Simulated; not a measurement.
# Mo2Ru3: properties of a relaxed candidate

Aim: for this structure of Mo2Ru3, see whether it has a gap, which orbitals make up the states near it and how charge is shared, tighten the relaxation and test it by its phonons.

Program: an electronic-structure code. Level of theory: DFT PBE, scalar-relativistic, plane waves, PAW. These are calculated values, not measurements.

### Step 1. Starting point

The structure is hexagonal, space group P6_3/mmc (No. 194). The conventional cell has a = 2.765 Å, b = 2.765 Å, c = 22.014 Å, α = 90.00°, β = 90.00°, γ = 120.00°. Mo (site symmetry 3m) has 6 Ru at 2.70 to 2.74 Å and 6 Mo at 2.76 Å in its first shell of neighbours. Around Ru (site symmetry 3m) lie 3 Mo at 2.70 Å and 9 Ru at 2.70 to 2.76 Å. Ru (site symmetry -6m2) has 6 Mo at 2.74 Å and 6 Ru at 2.76 Å in its first shell of neighbours.

Structure file:

```cif
data_structure
_symmetry_space_group_name_H-M 'P 1'
_symmetry_Int_Tables_number 1
_cell_length_a 2.7646
_cell_length_b 2.7646
_cell_length_c 22.0135
_cell_angle_alpha 90.000
_cell_angle_beta 90.000
_cell_angle_gamma 120.000
_cell_volume 145.71
loop_
_atom_site_label
_atom_site_type_symbol
_atom_site_fract_x
_atom_site_fract_y
_atom_site_fract_z
_atom_site_occupancy
Mo1 Mo 0.33333 0.66667 0.64871 1
Mo2 Mo 0.33333 0.66667 0.85128 1
Mo3 Mo 0.66667 0.33333 0.14872 1
Mo4 Mo 0.66667 0.33333 0.35128 1
Ru1 Ru 0.33333 0.66667 0.04960 1
Ru2 Ru 0.33333 0.66667 0.25000 1
Ru3 Ru 0.33333 0.66667 0.45040 1
Ru4 Ru 0.66667 0.33333 0.75000 1
Ru5 Ru 0.66667 0.33333 0.95040 1
Ru6 Ru 0.66667 0.33333 0.54960 1
```

The cell was relaxed beforehand at this level, from a generated guess; it is a trial structure. At a tolerance of 0.05 Å it has space group P6_3/mmc (No. 194); it has 14.57 Å³/atom, an uncorrected energy of +0.05 eV/atom over the elements.

### Step 2. Bands, states and charges

input.yaml

```yaml
crystal:
  lattice:
    - [2.7645907131, -2.89e-08, 0.0]
    - [-1.3822953316, 2.3942058031, 0.0]
    - [0.0, 0.0, 22.0135456]
  atoms:
    - { symbol: Mo, position: [0.3333333333, 0.6666666667, 0.648715] }
    - { symbol: Mo, position: [0.3333333333, 0.6666666667, 0.851285] }
    - { symbol: Mo, position: [0.6666666667, 0.3333333333, 0.148715] }
    - { symbol: Mo, position: [0.6666666667, 0.3333333333, 0.351285] }
    - { symbol: Ru, position: [0.3333333333, 0.6666666667, 0.049597] }
    - { symbol: Ru, position: [0.3333333333, 0.6666666667, 0.25] }
    - { symbol: Ru, position: [0.3333333333, 0.6666666667, 0.450403] }
    - { symbol: Ru, position: [0.6666666667, 0.3333333333, 0.75] }
    - { symbol: Ru, position: [0.6666666667, 0.3333333333, 0.950403] }
    - { symbol: Ru, position: [0.6666666667, 0.3333333333, 0.549597] }
basis:
  ecutwfc: 420
kpoints:
  mp_grid: { grid: [18, 18, 2] }
  band_path:
    path:
      - [[0.0, 0.0, 0.0], [0.5, 0.0, 0.0], [0.33333333, 0.33333333, 0.0], [0.0, 0.0, 0.0], [0.0, 0.0, 0.5], [0.5, 0.0, 0.5], [0.33333333, 0.33333333, 0.5], [0.0, 0.0, 0.5]]
      - [[0.5, 0.0, 0.5], [0.5, 0.0, 0.0]]
      - [[0.33333333, 0.33333333, 0.5], [0.33333333, 0.33333333, 0.0]]
    npoints: 14
hamiltonian:
  xc: pbe
scf:
  occupations: { method: gaussian, width: 0.1 }
  n_extra_bands: 25
output:
  forces: true
  stress: true
  eigenvalues: true
  populations: true
  dos: { projected: true, de: 0.02, nscf_kmesh: { grid: [22, 22, 3] } }
  bader: true
```

On the command line:

```sh
$ dft run input.yaml --threads 4 --pin off --max-ram 8192MiB --backend cpu --events-out ev --progress --plain --runs-dir out
```

Output:

```text
Warning: RAYON_NUM_THREADS=4 ignored (pool sized by the plan → 4); use --threads N
scf.n_extra_bands = 25 over 76 filled bands (N_el = 152.0): the run solves 101 bands
Engine: dft, x86_64-unknown-linux-gnu
Pseudopotentials: kind: paw
Pseudopotential: Mo, paw, valence charge 14, recommended cutoff 420 eV (normal), Mo.paw
Pseudopotential: Ru, paw, valence charge 16, recommended cutoff 420 eV (normal), Ru.paw
Functional definition: PBE
  parameter kappa = 0.804
  parameter beta = 0.06672455060314922
  exchange = pbe_x(kappa = kappa, mu = beta*pi^2/3)
  correlation = pbe_c(beta = beta)
Crystal: 10 atoms, lattice volume = 145.708 Å³
Basis set: ecut = 420 eV, 2833 PW (Γ), exchange–correlation on 40×40×300 points (8 copies of the dense FFT grid, shifted against one another)
Bands: 101, of which v1, the nominal top of the filled ones, is band 76 counted from 1 (75 counted from 0)
Symmetry: 24 space group operations
Space group: P63/mmc (ITA 194), of the structure as read, at distance tolerance 5.3e-5 Å
k-points: 74 of 648
Non-local potential: Mo, projectors of the file, l = 0: 3, l = 1: 2, l = 2: 2, l = 3: 1
Non-local potential: Ru, projectors of the file, l = 0: 3, l = 1: 2, l = 2: 2, l = 3: 1
PAW form: soft (Blöchl's): semilocal exchange-correlation on the pseudo side does not see the compensation charge
PAW one-centre angular grid: Mo, 590 points (default); XC on 64 Gauss nodes
PAW one-centre angular grid: Ru, 590 points (default); XC on 64 Gauss nodes
Initial density: superposition of atomic densities (neutral atoms: chi_scale 0, normalization atom), corrected by the library's trained network
Initial wavefunctions: pseudopotential atomic-orbital guess
Functional: x = pbe(κ = 0.804, μ = 0.2195149727645171), c = pbe(β = 0.06672455060314922)
SCF iter   1: F=—  HF=-55095.749529 eV  |F-HF|=—  |Δ(HF+E_count)|=         —  Δρ=9.95e-3  dr2=2.47e-1  ethr=1.77e-3  ⟨swp⟩=5.1  Hψ=25535  notcnv=0  defer=139
preconditioner: auto → Kerker (q_TF=auto, 2.748 Å⁻¹)  [metal: Δε(μ)=0.016 eV  Ē_g=6.110 eV  σ=0.100 eV  W_gap=0.09  n_scr=48 (ndim 8)  ℏωp=26.1 eV  f_vac=0.000  D(μ)=7.38/eV (n_scr^D=86)]
SCF iter   2: F=—  HF=-55095.745544 eV  |F-HF|=—  |Δ(HF+E_count)|=   3.99e-3  Δρ=5.57e-3  dr2=9.09e-2  ethr=1.63e-4  ⟨swp⟩=1.0  Hψ=8661  notcnv=0  defer=158
SCF iter   3: F=—  HF=-55095.741931 eV  |F-HF|=—  |Δ(HF+E_count)|=   3.61e-3  Δρ=6.86e-4  dr2=1.52e-3  ethr=5.98e-5  ⟨swp⟩=1.3  Hψ=6325  notcnv=0  defer=158
SCF iter   4: F=—  HF=-55095.741817 eV  |F-HF|=—  |Δ(HF+E_count)|=   1.13e-4  Δρ=1.54e-4  dr2=7.44e-5  ethr=1.00e-6  ⟨swp⟩=2.5  Hψ=10537  notcnv=0  defer=158
SCF iter   5: F=—  HF=-55095.741754 eV  |F-HF|=—  |Δ(HF+E_count)|=   6.34e-5  Δρ=4.71e-5  dr2=1.22e-5  ethr=4.89e-8  ⟨swp⟩=2.1  Hψ=9569  notcnv=0  defer=158
SCF iter   6: F=—  HF=-55095.741753 eV  |F-HF|=—  |Δ(HF+E_count)|=   4.00e-7  Δρ=1.40e-5  dr2=4.03e-7  ethr=8.04e-9  ⟨swp⟩=1.7  Hψ=6836  notcnv=0  defer=158
SCF iter   7: F=-55095.741753 eV  HF=-55095.741753 eV  |F-HF|=6.80e-8  |Δ(HF+E_count)|=   2.28e-8  Δρ=3.08e-6  dr2=7.46e-8  ethr=6.58e-11  ⟨swp⟩=9.6  Hψ=28964  notcnv=0
SCF 1 converged in 7 iterations: F = -55095.741753 eV  dr2 = 7.46e-8
NSCF: frozen V_eff on 129 k-points
NSCF: frozen V_eff on 104 k-points
SCF converged after 7 iterations
Free energy (F): -55095.741753 eV
Harris-Foulkes:  -55095.741753 eV  (|F-HF|=6.80e-8)
Internal energy: -55095.705247 eV  (E = F + TS)
E sigma→0 (E₀):  -55095.723500 eV
Entropy (-TS):   -0.036506 eV (-3.651 meV/atom)
Fermi energy:    21.797383 eV
--- Per-component energies (eV) ---
  E_band       = -598.613021
  E_kinetic    = 4851.268643
  E_local      = -11123.314027  (includes V_loc(G=0)·N_el)
  E_nonlocal   = 2630.841114
  E_hartree    = 3650.748618
  E_xc         = -1877.454576
  E_vxc        = -2351.665938  (∫ρ·V_xc dr)
  E_paw        = -33570.223037  (= ΣΔE_a)
  E_vpaw       = -1907.244277  (= ΣTr[D̂ρ^β])
  E_aug_tail   = -0.000850  (compensation charges beyond the density's cutoff)
  E_ewald      = -19657.571132
  E_smearing   = -0.036506  (= −TS)
  E_closure    = 0.000000  (closes the sum)
  Σ components = -55095.741753   (vs F -55095.741753, Δ=0.00e0)
--- Forces (eV/Å), atoms counted from 1 ---
  atom   1  Mo    -0.00000000    -0.00000000    -0.00249850
  atom   2  Mo    -0.00000000    -0.00000000     0.00249850
  atom   3  Mo     0.00000000     0.00000000    -0.00249850
  atom   4  Mo     0.00000000     0.00000000     0.00249850
  atom   5  Ru    -0.00000000    -0.00000000    -0.00014335
  atom   6  Ru    -0.00000000    -0.00000000     0.00000000
  atom   7  Ru    -0.00000000    -0.00000000     0.00014335
  atom   8  Ru     0.00000000     0.00000000     0.00000000
  atom   9  Ru     0.00000000     0.00000000     0.00014335
  atom  10  Ru     0.00000000     0.00000000    -0.00014335
  max |Σ_I F_I| component: 9.83e-18 eV/Å
--- Stress (GPa, compression-positive) ---
       -0.032225      -0.000000       0.000000
       -0.000000      -0.032225       0.000000
        0.000000       0.000000      -0.047294
  P = ⅓ Tr σ = -0.0372 GPa (-0.372 kbar)
--- Band table (eV; the first three rows and the last of 74) ---
  k-point 0: bands = ["-50.8817", "-50.8817", "-50.8020", "-50.8020", "-50.6572", "-50.6572", "-38.9438", "-38.9438", "-38.9424", "-38.9424", "-21.0747", "-21.0743", "-20.6436", "-20.6374", "-20.6028", "-20.5971", "-20.5452", "-20.5452", "-20.5452", "-20.5452", "-20.4741", "-20.4741", "-20.4741", "-20.4741", "-20.3442", "-20.3442", "-20.3442", "-20.3442", "-13.0816", "-13.0795", "-13.0449", "-13.0429", "-12.3343", "-12.3343", "-12.3343", "-12.3343", "-12.3336", "-12.3336", "-12.3336", "-12.3336", "14.5414", "14.8785", "15.0662", "15.9167", "16.0657", "16.3730", "16.5260", "16.6692", "16.6854", "16.7998", "19.4040", "19.5371", "19.5371", "19.5572", "19.5572", "19.7293", "19.7293", "19.7557", "19.7557", "19.7768", "19.8690", "19.8690", "19.9221", "19.9221", "20.0656", "20.1323", "20.3086", "20.4755", "20.6302", "20.6302", "20.6985", "20.6985", "20.7848", "20.9368", "20.9368", "21.0773", "21.0773", "21.2205", "21.2205", "21.9010", "21.9010", "21.9027", "21.9027", "22.2871", "22.3946", "22.7246", "22.7246", "22.8387", "22.8387", "23.2168", "23.2168", "23.4854", "24.6347", "24.6347", "24.6815", "24.6815", "24.7012", "24.7012", "24.7684", "24.7684", "32.5365"]
  k-point 1: bands = ["-50.8817", "-50.8817", "-50.8020", "-50.8020", "-50.6572", "-50.6572", "-38.9438", "-38.9438", "-38.9424", "-38.9424", "-21.0745", "-21.0745", "-20.6407", "-20.6407", "-20.5998", "-20.5998", "-20.5452", "-20.5452", "-20.5452", "-20.5452", "-20.4741", "-20.4741", "-20.4741", "-20.4741", "-20.3442", "-20.3442", "-20.3442", "-20.3442", "-13.0806", "-13.0806", "-13.0439", "-13.0439", "-12.3343", "-12.3343", "-12.3343", "-12.3343", "-12.3336", "-12.3336", "-12.3336", "-12.3336", "14.6469", "14.6469", "15.4564", "15.4564", "16.3424", "16.3424", "16.5757", "16.5757", "16.7410", "16.7410", "19.5344", "19.5344", "19.5464", "19.5464", "19.5464", "19.5464", "19.7422", "19.7422", "19.7422", "19.7422", "19.8957", "19.8957", "19.8957", "19.8957", "20.2016", "20.2016", "20.2662", "20.2662", "20.6692", "20.6692", "20.6692", "20.6692", "20.9639", "20.9639", "20.9639", "20.9639", "21.3988", "21.3988", "21.4885", "21.4885", "21.4885", "21.4885", "22.3523", "22.3523", "22.3523", "22.3523", "23.1004", "23.1004", "23.1004", "23.1004", "23.1538", "23.1538", "24.6474", "24.6474", "24.6474", "24.6474", "24.7455", "24.7455", "24.7455", "24.7455", "32.9621"]
  k-point 2: bands = ["-50.8787", "-50.8787", "-50.8001", "-50.8001", "-50.6548", "-50.6548", "-38.9380", "-38.9380", "-38.9366", "-38.9366", "-21.0697", "-21.0693", "-20.6425", "-20.6346", "-20.6156", "-20.6084", "-20.5514", "-20.5511", "-20.5505", "-20.5505", "-20.4920", "-20.4920", "-20.4776", "-20.4776", "-20.3630", "-20.3630", "-20.3487", "-20.3487", "-13.0756", "-13.0736", "-13.0403", "-13.0384", "-12.3730", "-12.3730", "-12.3727", "-12.3727", "-12.3432", "-12.3431", "-12.3424", "-12.3424", "14.6536", "14.9838", "15.1744", "16.0140", "16.1664", "16.4641", "16.6226", "16.7722", "16.7853", "16.9146", "19.3157", "19.4519", "19.4824", "19.5601", "19.6134", "19.6179", "19.6339", "19.6844", "19.7651", "19.7968", "19.8144", "19.8232", "19.9461", "20.0053", "20.0733", "20.1071", "20.3220", "20.3656", "20.4342", "20.6366", "20.6913", "20.7592", "20.8844", "20.9552", "20.9978", "21.0342", "21.0874", "21.1647", "21.1715", "21.7546", "21.8662", "21.8716", "21.9389", "22.0691", "22.1064", "22.7380", "22.7700", "22.8431", "22.8746", "23.1107", "23.2390", "23.4890", "24.6299", "24.6630", "24.7235", "24.7672", "24.7830", "24.9080", "25.1075", "25.3862", "32.5282"]
  k-point 73: bands = ["-50.7501", "-50.7501", "-50.7501", "-50.7501", "-50.5651", "-50.5651", "-38.7222", "-38.7222", "-38.7220", "-38.7220", "-21.0079", "-21.0079", "-21.0078", "-21.0078", "-21.0032", "-21.0032", "-20.8537", "-20.8537", "-20.7727", "-20.7727", "-20.7646", "-20.7646", "-20.6646", "-20.6646", "-20.6645", "-20.6645", "-20.5302", "-20.5302", "-13.1962", "-13.1962", "-13.1921", "-13.1921", "-13.1878", "-13.1878", "-13.1833", "-13.1833", "-12.8708", "-12.8708", "-12.8589", "-12.8589", "17.1405", "17.1405", "17.7434", "17.7434", "17.8986", "17.8986", "17.9574", "17.9574", "18.1398", "18.1398", "18.2837", "18.2837", "18.4294", "18.4294", "18.4450", "18.4450", "18.7493", "18.7493", "18.9514", "18.9514", "19.5765", "19.5765", "19.5880", "19.5880", "19.9469", "19.9469", "19.9807", "19.9807", "20.5326", "20.5326", "21.0833", "21.0833", "21.8027", "21.8027", "21.8670", "21.8670", "22.6820", "22.6820", "23.5034", "23.5034", "23.5190", "23.5190", "23.8716", "23.8716", "24.0576", "24.0576", "24.5275", "24.5275", "24.8253", "24.8253", "29.3431", "29.3431", "29.4310", "29.4310", "29.5545", "29.5545", "29.9468", "29.9468", "30.1788", "30.1788", "31.1456"]
--- Löwdin populations: 10 sites ---
  site symbol       q [e]
     0     Mo     13.9020
     1     Mo     13.9020
     2     Mo     13.9020
     3     Mo     13.9020
     4     Ru     15.9346
     5     Ru     15.9559
     6     Ru     15.9346
     7     Ru     15.9559
     8     Ru     15.9346
     9     Ru     15.9346
  spilling = 0.004881 (of n_electrons = 152.000000)
--- Bader charges: 10 sites ---
  site symbol  charge [e]  shift [e]
     0     Mo      0.4264     0.0002
     1     Mo      0.4264     0.0002
     2     Mo      0.4263     0.0002
     3     Mo      0.4264     0.0002
     4     Ru     -0.2225     0.0001
     5     Ru     -0.4077     0.0001
     6     Ru     -0.2225     0.0001
     7     Ru     -0.4078     0.0001
     8     Ru     -0.2225     0.0001
     9     Ru     -0.2225     0.0001
  estimated error of the sums over rays = 5.7e-4 e
```

Run time: 55 s. Hardware: 4 threads of Intel Xeon Platinum 8259CL at 2.50GHz (Skylake/Cascade Lake), shared host; peak memory 1.6 GiB.

Per atom:

```
atom  Löwdin electrons  Bader charge (e)  Bader volume (Å³)
 Mo1             13.90             +0.43               13.9
 Mo2             13.90             +0.43               13.9
 Mo3             13.90             +0.43               13.9
 Mo4             13.90             +0.43               13.9
 Ru5             15.93             -0.22               14.8
 Ru6             15.96             -0.41               15.4
 Ru7             15.93             -0.22               14.8
 Ru8             15.96             -0.41               15.4
 Ru9             15.93             -0.22               14.8
Ru10             15.93             -0.22               14.8
```

The Löwdin counts miss 0.74 of the 152 electrons, which the atomic orbitals do not span, so they are no charges.

bands.tsv at the labelled points (eV, zero at the Fermi level; the bands nearest the Fermi level):

```tsv
point	band 71	band 72	band 73	band 74	band 75	band 76	band 77	band 78
Γ	-1.10	-1.10	-1.01	-0.86	-0.86	-0.72	-0.72	-0.58
M	0.08	0.60	0.96	1.03	1.33	1.55	1.69	1.77
K	-0.77	-0.65	-0.01	0.00	0.03	0.29	0.39	1.49
Γ	-1.10	-1.10	-1.01	-0.86	-0.86	-0.72	-0.72	-0.58
A	-1.13	-1.13	-0.83	-0.83	-0.83	-0.83	-0.40	-0.40
L	-0.04	-0.04	1.25	1.25	1.49	1.49	1.73	1.73
H	-0.71	-0.71	0.01	0.01	0.07	0.07	0.89	0.89
A	-1.13	-1.13	-0.83	-0.83	-0.83	-0.83	-0.40	-0.40
L	-0.04	-0.04	1.25	1.25	1.49	1.49	1.73	1.73
M	0.08	0.60	0.96	1.03	1.33	1.55	1.69	1.77
H	-0.71	-0.71	0.01	0.01	0.07	0.07	0.89	0.89
K	-0.77	-0.65	-0.01	0.00	0.03	0.29	0.39	1.49
```

Counts of states by energy window (eV from the Fermi level), total and by projection:

```csv
from,to,total,Mo 4d,Ru 5s,Ru 4d
-7,-6,0.61,0.01,0.35,0.01
-6,-5,4.36,0.78,1.02,1.98
-5,-4,13.75,3.65,1.07,8.01
-4,-3,12.40,3.72,0.48,7.62
-3,-2,12.50,3.27,0.38,8.37
-2,-1,14.62,4.40,0.46,9.26
-1,0,13.69,4.73,0.37,7.82
0,1,8.21,3.09,0.25,4.33
1,2,9.52,3.56,0.19,5.32
2,3,10.85,5.79,0.33,4.19
3,4,6.16,3.59,0.49,1.53
4,5,3.48,1.52,0.73,0.40
5,6,2.71,0.62,0.66,0.24
```

Below -7 eV lie 80 or so more states.

(Continued in part 2 of 3.)
